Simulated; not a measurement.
# HgTe (h-MgO (five-fold) type): from bands to localised orbitals, part 3 of 4

Aim: build maximally localised Wannier functions for HgTe (h-MgO (five-fold) type) from several sets of trial orbitals, and check spreads and centres, and how well the models interpolate the bands. Plan: PBE, anion s p, 6×6×2; PBE, anion s p, 6×6×4; PBE, anion p, 6×6×2; PBE, metal d and anion p, 6×6×2; PBE, metal d, 6×6×2; r2SCAN, anion s p, 6×6×2; r2SCAN, anion p, 6×6×2; r2SCAN, metal d and anion p, 6×6×2 (level, trial orbitals, Wannier mesh).

Plane waves, PAW; no spin-orbit coupling unless a run is so named.

## (6) PBE, metal d, 6×6×2

The input, input.yaml:

```yaml
crystal:
  lattice:
    - [4.8195131645, 0.0, 0.0]
    - [-2.4097565823, 4.1738208343, 0.0]
    - [0.0, 0.0, 7.1962058636]
  atoms:
    - { symbol: Hg, position: [0.3333333333, 0.6666666667, 0.25] }
    - { symbol: Hg, position: [0.6666666667, 0.3333333333, 0.75] }
    - { symbol: Te, position: [0.6666666667, 0.3333333333, 0.25] }
    - { symbol: Te, position: [0.3333333333, 0.6666666667, 0.75] }
kpoints:
  mp_grid: { grid: [6, 6, 4] }
  band_path:
    path:
      - [[0.0, 0.0, 0.0], [0.5, -3.542717464907e-18, -7.193396768046e-19], [0.3333333333333, 0.3333333333333, -4.795597845331e-19], [0.0, 0.0, 0.0], [6.21940145168e-36, -2.013904550759e-36, 0.5], [0.5, -3.462144339865e-18, 0.5], [0.3333333333333, 0.3333333333333, 0.5], [6.21940145168e-36, -2.013904550759e-36, 0.5]]
      - [[0.5, -3.462144339865e-18, 0.5], [0.5, -3.542717464907e-18, -7.193396768046e-19]]
      - [[0.3333333333333, 0.3333333333333, 0.5], [0.3333333333333, 0.3333333333333, -4.795597845331e-19]]
    npoints: 10
hamiltonian:
  xc: pbe
scf:
  occupations: { method: fermi_dirac, width: 0.02 }
  n_extra_bands: 6
output:
  forces: false
  stress: false
  eigenvalues: true
  wannier:
    kmesh: [6, 6, 2]
    projections: [{ species: Hg, l: d, shell: 5 }]
    minimise: true
    write_hr: true
    conv_tol: 1.0e-08
    max_iter: 3000
  write_density: true
  write_potential: true
  elf: true
  volumetric_format: npy
```

The run is started by

```console
$ dft run input.yaml --threads 4 --pin off --max-ram 3686MiB --backend cpu --events-out ev --progress --plain --runs-dir out
```

Output:

```text
Warning: RAYON_NUM_THREADS=4 ignored (pool sized by the plan → 4); use --threads N
scf.n_extra_bands = 6 over 36 filled bands (N_el = 72.0): the run solves 42 bands
Engine: dft, aarch64-unknown-linux-gnu
Pseudopotentials: kind: paw
Pseudopotential: Hg, paw, valence charge 20, recommended cutoff 420 eV (normal), Hg.paw
Pseudopotential: Te, paw, valence charge 16, recommended cutoff 420 eV (normal), Te.paw
Functional definition: PBE
  parameter kappa = 0.804
  parameter beta = 0.06672455060314922
  exchange = pbe_x(kappa = kappa, mu = beta*pi^2/3)
  correlation = pbe_c(beta = beta)
Crystal: 4 atoms, lattice volume = 144.757 Å³
Basis set: ecut = 420 eV, 2821 PW (Γ)
Bands: 42, of which v1, the nominal top of the filled ones, is band 36 counted from 1 (35 counted from 0)
Symmetry: 24 space group operations
Space group: P63/mmc (ITA 194), of the structure as read, at distance tolerance 5.3e-5 Å
k-points: 21 of 144
Non-local potential: Hg, projectors of the file, l = 0: 3, l = 1: 2, l = 2: 2, l = 3: 1
Non-local potential: Te, projectors of the file, l = 0: 2, l = 1: 2, l = 2: 2, l = 3: 2
PAW form: soft (Blöchl's): semilocal exchange-correlation on the pseudo side does not see the compensation charge
PAW one-centre angular grid: Hg, 590 points (default); XC on 64 Gauss nodes
PAW one-centre angular grid: Te, 590 points (default); XC on 64 Gauss nodes
Initial density: superposition of atomic densities (neutral atoms: chi_scale 0, normalization atom), corrected by the library's trained network
Initial wavefunctions: pseudopotential atomic-orbital guess
Functional: x = pbe(κ = 0.804, μ = 0.2195149727645171), c = pbe(β = 0.06672455060314922)
SCF iter   1: F=—  HF=-41586.903425 eV  |F-HF|=—  |Δ(HF+E_count)|=         —  Δρ=1.07e-3  dr2=2.37e-3  ethr=1.77e-3  ⟨swp⟩=7.8  Hψ=3637  notcnv=0
preconditioner: auto → LDOS  [insulator: Δε(μ)=0.052 eV  Ē_g=9.546 eV  σ=0.020 eV  W_gap=0.52  n_scr=34 (ndim 8)  ℏωp=18.5 eV  f_vac=0.179  D(μ)=1.73/eV (n_scr^D=2)  ε∞_Penn≈4.8  β→1.0]
SCF iter   2: F=—  HF=-41586.905402 eV  |F-HF|=—  |Δ(HF+E_count)|=   1.98e-3  Δρ=3.44e-4  dr2=1.70e-4  ethr=3.29e-6  ⟨swp⟩=3.2  Hψ=1939  notcnv=0  defer=32
SCF iter   3: F=—  HF=-41586.905409 eV  |F-HF|=—  |Δ(HF+E_count)|=   7.28e-6  Δρ=6.96e-5  dr2=6.85e-6  ethr=2.37e-7  ⟨swp⟩=2.0  Hψ=1232  notcnv=0  defer=32
SCF iter   4: F=—  HF=-41586.905414 eV  |F-HF|=—  |Δ(HF+E_count)|=   4.04e-6  Δρ=3.52e-5  dr2=1.67e-6  ethr=9.51e-9  ⟨swp⟩=2.4  Hψ=1423  notcnv=0  defer=32
SCF iter   5: F=—  HF=-41586.905413 eV  |F-HF|=—  |Δ(HF+E_count)|=   2.05e-7  Δρ=9.97e-6  dr2=1.07e-7  ethr=2.32e-9  ⟨swp⟩=2.0  Hψ=1565  notcnv=0  defer=32
SCF iter   6: F=-41586.905413 eV  HF=-41586.905413 eV  |F-HF|=3.22e-9  |Δ(HF+E_count)|=   2.06e-8  Δρ=2.21e-6  dr2=5.80e-9  ethr=1.39e-10  ⟨swp⟩=7.0  Hψ=2475  notcnv=0
SCF 1 converged in 6 iterations: F = -41586.905413 eV  dr2 = 5.80e-9
NSCF: frozen V_eff on 93 k-points
NSCF: frozen V_eff on 18 k-points
WARN: eigensolver did not converge (k=6): 1 band(s) unlocked after 20 sweeps at ethr=3.16e-12 eV (storage-precision floor; scheduled 1.00e-12 eV) (lowest unlocked band 41, counted from 0; max residual 9.13e-6 eV among the unlocked bands, 9.13e-6 eV over every band; other slots of this pass that fall short are told together in one closing line; warning suppressed until the next SCF loop or pass starts)
the Wannier pass solved 18 of the 72 points of its mesh, and has the states at the others by symmetry: states obtained by the crystal's operations at points that were solved too leave a residual of 3.63e-13 eV (read by the count's bands and the next), within 8.33e-6 eV
SCF converged after 6 iterations
Free energy (F): -41586.905413 eV
Harris-Foulkes:  -41586.905413 eV  (|F-HF|=3.22e-9)
Internal energy: -41586.902791 eV  (E = F + TS)
E sigma→0 (E₀):  -41586.904102 eV
Entropy (-TS):   -0.002622 eV (-0.656 meV/atom)
Fermi energy:    7.420731 eV
--- Per-component energies (eV) ---
  E_band       = -1603.061582
  E_kinetic    = 1567.044784
  E_local      = -9914.069936  (includes V_loc(G=0)·N_el)
  E_nonlocal   = -475.022922
  E_hartree    = 4796.571691
  E_xc         = -688.092279
  E_vxc        = -731.010920  (∫ρ·V_xc dr)
  E_paw        = -29214.009972  (= ΣΔE_a)
  E_vpaw       = -1643.154193  (= ΣTr[D̂ρ^β])
  E_aug_tail   = 0.001460  (compensation charges beyond the density's cutoff)
  E_ewald      = -7659.325618
  E_smearing   = -0.002622  (= −TS)
  E_closure    = -0.000000  (closes the sum)
  Σ components = -41586.905413   (vs F -41586.905413, Δ=0.00e0)
--- Band table (eV; the first three rows and the last of 21) ---
  k-point 0: bands = ["-107.1033", "-107.1033", "-55.5923", "-55.5923", "-55.5922", "-55.5922", "-55.4960", "-55.4959", "-28.8888", "-28.8888", "-28.8887", "-28.8887", "-28.7376", "-28.7376", "-28.7371", "-28.7371", "-28.6948", "-28.6947", "-3.8909", "-3.4423", "0.3855", "0.3855", "0.3957", "0.3957", "1.0338", "1.0338", "1.1056", "1.1264", "1.1264", "1.5766", "4.3902", "6.0605", "6.7372", "6.7656", "6.7656", "7.3973", "7.3973", "7.4823", "11.8357", "11.8357", "12.8497", "12.8497"]
  k-point 1: bands = ["-107.1033", "-107.1033", "-55.5923", "-55.5923", "-55.5922", "-55.5922", "-55.4960", "-55.4959", "-28.8887", "-28.8887", "-28.8887", "-28.8887", "-28.7376", "-28.7376", "-28.7372", "-28.7372", "-28.6947", "-28.6947", "-3.8248", "-3.5066", "0.3850", "0.3850", "0.3920", "0.3920", "1.0492", "1.0492", "1.1145", "1.1145", "1.1155", "1.4112", "4.7419", "6.0927", "6.4040", "6.8562", "6.8562", "7.3039", "7.3039", "7.9131", "11.8904", "11.8904", "12.3403", "12.5782"]
  k-point 2: bands = ["-107.1033", "-107.1033", "-55.5922", "-55.5922", "-55.5922", "-55.5922", "-55.4960", "-55.4960", "-28.8887", "-28.8887", "-28.8887", "-28.8887", "-28.7373", "-28.7373", "-28.7373", "-28.7373", "-28.6947", "-28.6947", "-3.6649", "-3.6649", "0.3864", "0.3864", "0.3864", "0.3864", "1.0835", "1.0835", "1.0835", "1.0835", "1.1963", "1.1963", "5.3684", "5.3684", "7.0784", "7.0784", "7.0784", "7.0784", "7.3649", "7.3649", "12.1394", "12.1394", "12.1394", "12.1394"]
  k-point 20: bands = ["-107.1033", "-107.1033", "-55.5923", "-55.5923", "-55.5923", "-55.5923", "-55.4960", "-55.4960", "-28.8895", "-28.8895", "-28.8893", "-28.8893", "-28.7374", "-28.7374", "-28.7374", "-28.7374", "-28.6942", "-28.6942", "-3.1816", "-3.1816", "0.7208", "0.7208", "0.7372", "0.7372", "0.9302", "0.9302", "1.0477", "1.0477", "1.3353", "1.3353", "2.5198", "2.5198", "4.7385", "4.7385", "7.3230", "7.3230", "10.6625", "10.6625", "10.9489", "10.9489", "13.5540", "13.5540"]
Wannier search: line search 1 of at most 3000: gauge-dependent spread (as the search counts it) 0.4914549 Å², largest recent change 1.1e-1 Å² and fall left 5.2e-4 Å² against conv_tol 1.0e-8 Å², 0 stops escaped
```

It took 8.4 s on 4 threads of Arm Neoverse V1, shared host; peak memory 0.6 GiB.

The eigensolver's warning concerns residuals under 0.0001 eV, too small to move the results.

wannier.win, as written (k points left out):

```
! dft wannier90 interface
! projections by site (counted from 0) and shell: 0 5D, 1 5D
! states of the run's bands (counted from 1): 21-30
! their least projectability: 0.7260
num_bands = 10
num_wann  = 10
num_iter  = 2000
conv_tol = 1e-8
conv_window = 5
guiding_centres = true
shell_list = 3 1
write_hr = true

begin unit_cell_cart
Ang
  4.819513164482373  2.8867463330055897e-11  0.0
  -2.4097565822661866  4.173820834300831  0.0
  0.0  0.0  7.1962058636
end unit_cell_cart

begin atoms_frac
Hg  0.3333333333333333  0.6666666666666666  0.25
Hg  0.6666666666666666  0.3333333333333333  0.75
Te  0.6666666666666666  0.3333333333333333  0.25
Te  0.3333333333333333  0.6666666666666666  0.75
end atoms_frac

mp_grid = 6 6 2
```

wannier.win names the bands that the functions span: 21-30 (counted from 1; 36 are filled by count, though the bands overlap).

The head of wannier.spreads.toml:

```toml
omega_i_ang2 = 14.733717057652541
omega_d_ang2 = 0.015407972956899338
omega_od_ang2 = 0.1860304067281309
omega_total_ang2 = 14.93515543733757
least_projectability = 0.7259894067460062
b_vectors_match_mmn = true
n_iter = 21
converged = true
rejected_fitted_steps = 1
```

The functions (centres in Å, on-site energies from the highest level of the last filled band):

```
 n       x      y      z  spread (Å²)  on-site (eV)  nearest atoms  distance (Å)
 1   0.212  2.660  1.799        1.885        -6.640            Hg1          0.25
 2   0.000  2.762  1.799        0.907        -6.440            Hg1          0.02
 3   0.000  2.803  1.799        0.907        -6.440            Hg1          0.02
 4   0.000  3.028  1.799        1.885        -6.640            Hg1          0.25
 5  -0.212  2.660  1.799        1.885        -6.640            Hg1          0.25
 6   2.622  1.514  5.397        1.885        -6.640            Hg2          0.25
 7   2.410  1.411  5.397        0.907        -6.440            Hg2          0.02
 8   2.410  1.371  5.397        0.907        -6.440            Hg2          0.02
 9   2.410  1.146  5.397        1.885        -6.640            Hg2          0.25
10   2.198  1.514  5.397        1.885        -6.640            Hg2          0.25
```

The largest hoppings ⟨m, 0|H|n, R⟩, one of each Hermitian pair (signs follow the phases of the functions):

```
 m   n      R  distance (Å)  t (eV)
 6  10  1 0 0          4.39   0.202
 1   5  1 0 0          4.39  -0.202
 6   9  1 1 0          4.39   0.202
 4   1  0 1 0          4.39   0.202
 4   5  1 1 0          4.39  -0.202
10   9  0 1 0          4.39   0.202
 6  10  0 0 0          0.42   0.073
 1   5  0 0 0          0.42  -0.073
 1   4  0 0 0          0.42   0.073
 6   9  0 0 0          0.42   0.073
 4   5  0 0 0          0.42  -0.073
 9  10  0 0 0          0.42   0.073
 9   9  1 1 0          4.82  -0.034
 4   4  0 1 0          4.82  -0.034
```

Interpolated bands at the corners of the path, eV from the highest level of the last filled band (the lowest 2 left out):

```
point     e3     e4     e5     e6     e7     e8     e9    e10
    Γ  -7.07  -7.07  -6.43  -6.43  -6.36  -6.34  -6.34  -5.89
    M  -6.68  -6.66  -6.53  -6.46  -6.46  -6.33  -6.29  -6.24
    K  -6.72  -6.72  -6.50  -6.50  -6.49  -6.33  -6.15  -6.15
    Γ  -7.07  -7.07  -6.43  -6.43  -6.36  -6.34  -6.34  -5.89
    A  -7.08  -7.08  -6.38  -6.38  -6.38  -6.38  -6.27  -6.27
    L  -6.68  -6.68  -6.54  -6.54  -6.40  -6.40  -6.25  -6.25
    H  -6.73  -6.73  -6.54  -6.54  -6.42  -6.42  -6.13  -6.13
    A  -7.08  -7.08  -6.38  -6.38  -6.38  -6.38  -6.27  -6.27
    L  -6.68  -6.68  -6.54  -6.54  -6.40  -6.40  -6.25  -6.25
    M  -6.68  -6.66  -6.53  -6.46  -6.46  -6.33  -6.29  -6.24
    H  -6.73  -6.73  -6.54  -6.54  -6.42  -6.42  -6.13  -6.13
    K  -6.72  -6.72  -6.50  -6.50  -6.49  -6.33  -6.15  -6.15
```

Along the path each interpolated band stays within 0.01, 0.01, 0.00, 0.00, 0.00, 0.00, 0.01, 0.00, 0.01, 0.02 eV of the nearest computed level, from the lowest band up.

## (7) r2SCAN, anion s p, 6×6×2

Changes to input.yaml since step 6:

```diff
@@ -19,3 +19,3 @@
 hamiltonian:
-  xc: pbe
+  xc: r2scan
 scf:
@@ -29,3 +29,3 @@
     kmesh: [6, 6, 2]
-    projections: [{ species: Hg, l: d, shell: 5 }]
+    projections: [{ species: Te, l: s, shell: 5 }, { species: Te, l: p, shell: 5 }]
     minimise: true
```

The run is started by

```console
$ dft run input.yaml --threads 4 --pin off --max-ram 3686MiB --backend cpu --events-out ev --progress --plain --runs-dir out
```

Output, shortened:

```text
Warning: RAYON_NUM_THREADS=4 ignored (pool sized by the plan → 4); use --threads N
scf.n_extra_bands = 6 over 36 filled bands (N_el = 72.0): the run solves 42 bands
[...]
[... 1 set-up line as earlier in the session ...]
Pseudopotential: Hg, paw, valence charge 20, recommended cutoff 500 eV (meta_gga), Hg.paw
Pseudopotential: Te, paw, valence charge 16, recommended cutoff 500 eV (meta_gga), Te.paw
Functional definition: r2SCAN
[...]
Crystal: 4 atoms, lattice volume = 144.757 Å³
Basis set: ecut = 500 eV, 3681 PW (Γ), exchange–correlation on 144×144×216 points (64 copies of the dense FFT grid, shifted against one another)
[...]
WARN: eigensolver did not converge (k=6): 1 band(s) unlocked after 20 sweeps at ethr=3.24e-12 eV (storage-precision floor; scheduled 1.00e-12 eV) (lowest unlocked band 41, counted from 0; max residual 7.63e-6 eV among the unlocked bands, 7.63e-6 eV over every band; other slots of this [...]
the Wannier pass solved 18 of the 72 points of its mesh, and has the states at the others by symmetry: states obtained by the crystal's operations at points that were solved too leave a residual of 9.33e-13 eV (read by the count's bands and the next), within 8.33e-6 eV
SCF converged after 6 iterations
Free energy (F): -41645.511802 eV
[...]
E sigma→0 (E₀):  -41645.510793 eV
Entropy (-TS):   -0.002017 eV (-0.504 meV/atom)
Fermi energy:    7.168865 eV
[...]
--- Band table (eV; the first three rows and the last of 21) ---
[...]
Wannier search: line search 1 of at most 3000: gauge-dependent spread (as the search counts it) 4.0924192 Å², largest recent change 8.2e-1 Å² and fall left 1.8e-2 Å² against conv_tol 1.0e-8 Å², 0 stops escaped
```

Run time: 20 s. Hardware: 4 threads of Arm Neoverse V1, shared host; peak memory 0.89 GiB.

The eigensolver's warning concerns residuals under 0.0001 eV, too small to move the results.

wannier.win names the bands that the functions span: 19-20, combinations of 31-38 (counted from 1; 36 are filled by count, though the bands overlap). Combinations are drawn from entangled bands, so such a model needn't follow any one band.

The head of wannier.spreads.toml:

```toml
omega_i_ang2 = 24.161223889479913
omega_d_ang2 = 0.015279245335584578
omega_od_ang2 = 1.712929015961996
omega_total_ang2 = 25.889432150777495
least_projectability = 0.6651947707317151
b_vectors_match_mmn = true
n_iter = 33
converged = true
rejected_fitted_steps = 1
```

The functions (centres in Å, on-site energies from the highest level of the last filled band):

```
n       x      y      z  spread (Å²)  on-site (eV)  nearest atoms  distance (Å)
1   3.038  1.754  1.954        3.345        -4.910            Te3          0.74
2  -0.629  2.420  5.552        3.345        -4.910            Te4          0.74
3   2.410  1.391  1.289        2.911        -2.847            Te3          0.51
4   1.781  1.754  1.954        3.345        -4.910            Te3          0.74
5   2.410  0.665  1.954        3.345        -4.910            Te3          0.74
6   0.000  2.783  4.887        2.911        -2.847            Te4          0.51
7   0.629  2.420  5.552        3.345        -4.910            Te4          0.74
8   0.000  3.509  5.552        3.345        -4.910            Te4          0.74
```

Along the path each interpolated band stays within 0.00, 0.00, 0.36, 0.36, 0.42, 0.18, 0.12, 0.08 eV of the nearest computed level, from the lowest band up.

## (8) r2SCAN, anion p, 6×6×2

Changes to input.yaml since step 7:

```diff
@@ -29,3 +29,3 @@
     kmesh: [6, 6, 2]
-    projections: [{ species: Te, l: s, shell: 5 }, { species: Te, l: p, shell: 5 }]
+    projections: [{ species: Te, l: p, shell: 5 }]
     minimise: true
@@ -34,5 +34 @@
     max_iter: 3000
-  write_density: true
-  write_potential: true
-  elf: true
-  volumetric_format: npy
```

The run is started by

```console
$ dft run input.yaml --threads 4 --pin off --max-ram 3686MiB --backend cpu --events-out ev --progress --plain --runs-dir out
```

Output, shortened:

```text
Warning: RAYON_NUM_THREADS=4 ignored (pool sized by the plan → 4); use --threads N
scf.n_extra_bands = 6 over 36 filled bands (N_el = 72.0): the run solves 42 bands
[...]
[... 4 set-up lines as earlier in the session ...]
[...]
Crystal: 4 atoms, lattice volume = 144.757 Å³
Basis set: ecut = 500 eV, 3681 PW (Γ), exchange–correlation on 144×144×216 points (64 copies of the dense FFT grid, shifted against one another)
[...]
WARN: eigensolver did not converge (k=6): 1 band(s) unlocked after 20 sweeps at ethr=3.24e-12 eV (storage-precision floor; scheduled 1.00e-12 eV) (lowest unlocked band 41, counted from 0; max residual 7.63e-6 eV among the unlocked bands, 7.63e-6 eV over every band; other slots of this [...]
the Wannier pass solved 18 of the 72 points of its mesh, and has the states at the others by symmetry: states obtained by the crystal's operations at points that were solved too leave a residual of 7.23e-13 eV (read by the count's bands and the next), within 8.33e-6 eV
SCF converged after 6 iterations
Free energy (F): -41645.511802 eV
[...]
E sigma→0 (E₀):  -41645.510793 eV
Entropy (-TS):   -0.002017 eV (-0.504 meV/atom)
Fermi energy:    7.168865 eV
[...]
--- Band table (eV; the first three rows and the last of 21) ---
[...]
Wannier search: line search 1 of at most 3000: gauge-dependent spread (as the search counts it) 0.7775486 Å², largest recent change 1.0e-1 Å² and fall left 1.3e-4 Å² against conv_tol 1.0e-8 Å², 0 stops escaped
```

Wall time 19 s (4 threads of Arm Neoverse V1, shared host); peak memory 0.84 GiB.

The eigensolver's warning concerns residuals under 0.0001 eV, too small to move the results.

wannier.win names the bands that the functions span: combinations of 31-38 (counted from 1; 36 are filled by count, though the bands overlap). Combinations are drawn from entangled bands, so such a model needn't follow any one band.

The head of wannier.spreads.toml:

```toml
omega_i_ang2 = 23.651677157275714
omega_d_ang2 = 0.018753443045541367
omega_od_ang2 = 0.7583832795647413
omega_total_ang2 = 24.428813879885997
least_projectability = 0.6651947707749387
b_vectors_match_mmn = true
n_iter = 29
converged = true
rejected_fitted_steps = 1
```

The functions (centres in Å, on-site energies from the highest level of the last filled band):

```
n       x      y      z  spread (Å²)  on-site (eV)  nearest atoms  distance (Å)
1   2.410  1.391  1.799        3.306        -1.181            Te3          0.00
2   2.135  1.650  1.799        4.454        -2.597            Te3          0.38
3   2.673  1.133  1.799        4.454        -2.600            Te3          0.37
4   0.000  2.783  5.397        3.306        -1.181            Te4          0.00
5  -0.274  2.524  5.397        4.454        -2.597            Te4          0.38
6   0.263  3.041  5.397        4.454        -2.600            Te4          0.37
```

Along the path each interpolated band stays within 0.39, 0.43, 0.47, 0.18, 0.11, 0.08 eV of the nearest computed level, from the lowest band up.

(Part 3 of 4 ends here.)
